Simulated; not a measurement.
Debugging a single point in a Gaussian basis of C3H9OSi2, SMILES C=C[Si](C)O[SiH3] (Python API).

The script, `c3h9osi2_energy.py`:
```python
from dataclasses import dataclass

import dft as az
from ase import Atoms
import numpy as np


@dataclass(frozen=True)
class Settings:
    basis_set: str = "def2-SVP"
    xc: str = "pbe0"
    vdw: str = "d3bj"
    net_charge: float = 0.5


opts = Settings()

atoms = Atoms(["C", "C", "Si", "C", "O", "Si", "H", "H", "H", "H", "H", "H", "H", "H", "H"], positions=[
    [-1.864, -1.6756, 0.1534],
    [-1.6983, -0.41, -0.231],
    [-0.1161, 0.4848, 0.0959],
    [-0.2309, 2.2267, -0.5639],
    [1.1772, -0.3357, -0.6808],
    [2.2293, -0.8182, 0.5892],
    [-2.8009, -2.1847, -0.0474],
    [-1.0735, -2.2137, 0.6678],
    [-2.5014, 0.1092, -0.7439],
    [0.7215, 2.7595, -0.3646],
    [-0.4163, 2.1965, -1.6573],
    [-1.0648, 2.7583, -0.0613],
    [2.732, 0.3616, 1.3122],
    [3.376, -1.5366, 0.0145],
    [1.53, -1.7221, 1.5173],
])
system = az.Crystal.molecule_from_ase(atoms)

model = system.calculation()
model = model.basis(gaussian=opts.basis_set)
model = model.functional(opts.xc, dispersion=opts.vdw)
model = model.spin("collinear", total=1)
model = model.charge(opts.net_charge)
model = model.forces()
print(model.to_yaml())
rep = model.session().plan(threads=1).execute().report

print("reference energy %16.6f eV" % rep["reference_energy_ev"])
print("total energy     %16.6f eV" % rep["free_energy_ev"])
print("occupied orbitals outside the frozen core (up, down):", rep["n_occupied"], " frozen:", rep["n_frozen"], " virtual:", rep["n_virtual"])

field = rep["mean_field"]
print("<S^2> =", round(abs(field["state"]["spin_squared"]), 4), " all-electron relativity setting:", field["relativity"])
print("passes:", field["passes"])
if "symmetry" in field:
    print("occupied orbitals by irrep:", field["symmetry"]["occupied"])

symbols = [site.symbol for site in system.cartesian_sites]
print("forces (eV/A)")
for symbol, f in zip(symbols, rep["forces_ev_ang"]):
    print(f"  {symbol:2s} {f[0]:9.4f} {f[1]:9.4f} {f[2]:9.4f}")

charges = rep["charge_distribution"]
print("dipole moment", round(4.803205 * float(np.linalg.norm(charges["dipole_moment_e_ang"])), 3), "D")
print("Mulliken:", [(s, round(q, 3)) for s, q in zip(symbols, charges["mulliken_charges_e"])])
```

```console
$ python c3h9osi2_energy.py
crystal:
  periodic: [false, false, false]
  atoms:
    - { symbol: C, position_ang: [-1.864, -1.6756, 0.1534] }
    - { symbol: C, position_ang: [-1.6983, -0.41, -0.231] }
    - { symbol: Si, position_ang: [-0.1161, 0.4848, 0.0959] }
    - { symbol: C, position_ang: [-0.2309, 2.2267, -0.5639] }
    - { symbol: O, position_ang: [1.1772, -0.3357, -0.6808] }
    - { symbol: Si, position_ang: [2.2293, -0.8182, 0.5892] }
    - { symbol: H, position_ang: [-2.8009, -2.1847, -0.0474] }
    - { symbol: H, position_ang: [-1.0735, -2.2137, 0.6678] }
    - { symbol: H, position_ang: [-2.5014, 0.1092, -0.7439] }
    - { symbol: H, position_ang: [0.7215, 2.7595, -0.3646] }
    - { symbol: H, position_ang: [-0.4163, 2.1965, -1.6573] }
    - { symbol: H, position_ang: [-1.0648, 2.7583, -0.0613] }
    - { symbol: H, position_ang: [2.732, 0.3616, 1.3122] }
    - { symbol: H, position_ang: [3.376, -1.5366, 0.0145] }
    - { symbol: H, position_ang: [1.53, -1.7221, 1.5173] }
basis:
  gaussian:
    orbitals: def2-SVP
hamiltonian:
  xc: pbe0
  dispersion: d3bj
magnetization:
  spin_polarized: true
  initial_magnetization: 1.0
total_charge: 0.5
output:
  forces: true

Traceback (most recent call last):
  File "c3h9osi2_energy.py", line 44, in <module>
    rep = model.session().plan(threads=1).execute().report
          ~~~~~~~~~~~~~^^
  ...
dft.RefusalError: invalid value for `total_charge`: a molecule in open space takes a whole number
$ echo $?
1
```
(Library frames cut from the traceback.)

Why does it end like this?

The fault: a molecule's charge must be whole. The correction:

```diff
--- before
+++ after
@@ -12,3 +12,2 @@
     vdw: str = "d3bj"
-    net_charge: float = 0.5
 
@@ -40,3 +39,2 @@
 model = model.spin("collinear", total=1)
-model = model.charge(opts.net_charge)
 model = model.forces()
```

After the fix:

Running `python c3h9osi2_energy.py` prints:
```text
crystal:
  periodic: [false, false, false]
  atoms:
    - { symbol: C, position_ang: [-1.864, -1.6756, 0.1534] }
    - { symbol: C, position_ang: [-1.6983, -0.41, -0.231] }
    - { symbol: Si, position_ang: [-0.1161, 0.4848, 0.0959] }
    - { symbol: C, position_ang: [-0.2309, 2.2267, -0.5639] }
    - { symbol: O, position_ang: [1.1772, -0.3357, -0.6808] }
    - { symbol: Si, position_ang: [2.2293, -0.8182, 0.5892] }
    - { symbol: H, position_ang: [-2.8009, -2.1847, -0.0474] }
    - { symbol: H, position_ang: [-1.0735, -2.2137, 0.6678] }
    - { symbol: H, position_ang: [-2.5014, 0.1092, -0.7439] }
    - { symbol: H, position_ang: [0.7215, 2.7595, -0.3646] }
    - { symbol: H, position_ang: [-0.4163, 2.1965, -1.6573] }
    - { symbol: H, position_ang: [-1.0648, 2.7583, -0.0613] }
    - { symbol: H, position_ang: [2.732, 0.3616, 1.3122] }
    - { symbol: H, position_ang: [3.376, -1.5366, 0.0145] }
    - { symbol: H, position_ang: [1.53, -1.7221, 1.5173] }
basis:
  gaussian:
    orbitals: def2-SVP
hamiltonian:
  xc: pbe0
  dispersion: d3bj
magnetization:
  spin_polarized: true
  initial_magnetization: 1.0
output:
  forces: true

reference energy    -21038.227661 eV
total energy        -21038.554869 eV
occupied orbitals outside the frozen core (up, down): [32, 31]  frozen: 0  virtual: [105, 106]
<S^2> = 0.7531  all-electron relativity setting: none
passes: {'evaluations': 20, 'products': 16}
occupied orbitals by irrep: [{'A': 32}, {'A': 31}]
forces (eV/A)
  C    -0.2885    0.1461   -0.1653
  C     0.3944   -0.0550    0.2412
  Si    0.1197    0.1465   -0.9372
  C     0.1816    0.2484    0.1550
  O     0.2017    0.0453    1.5500
  Si   -0.3155    0.0963   -1.1019
  H    -0.2197   -0.4216    0.0063
  H     0.1412   -0.2929    0.1754
  H    -0.4251    0.1967   -0.1345
  H    -0.3412    0.0026   -0.1475
  H     0.0597    0.0555    0.2273
  H     0.2451   -0.0444   -0.1849
  H     0.1366    0.3241    0.2622
  H     0.2968   -0.1996   -0.2617
  H    -0.1869   -0.2480    0.3155
dipole moment 1.193 D
Mulliken: [('C', -0.033), ('C', -0.262), ('Si', 0.514), ('C', -0.342), ('O', -0.573), ('Si', 0.518), ('H', 0.056), ('H', 0.061), ('H', 0.053), ('H', 0.087), ('H', 0.092), ('H', 0.081), ('H', -0.081), ('H', -0.082), ('H', -0.088)]
```

Reading the output:
- Total energies depend on the basis set; only differences at equal settings carry meaning.
- The geometry is a force-field or estimated start, not a minimum of this method, and the basis set is short of its limit.
- Total less reference energy is the dispersion correction.
- The whole script took 16 s on 1 thread of Arm Neoverse V1, with other jobs on the host, peak memory 0.52 GiB.
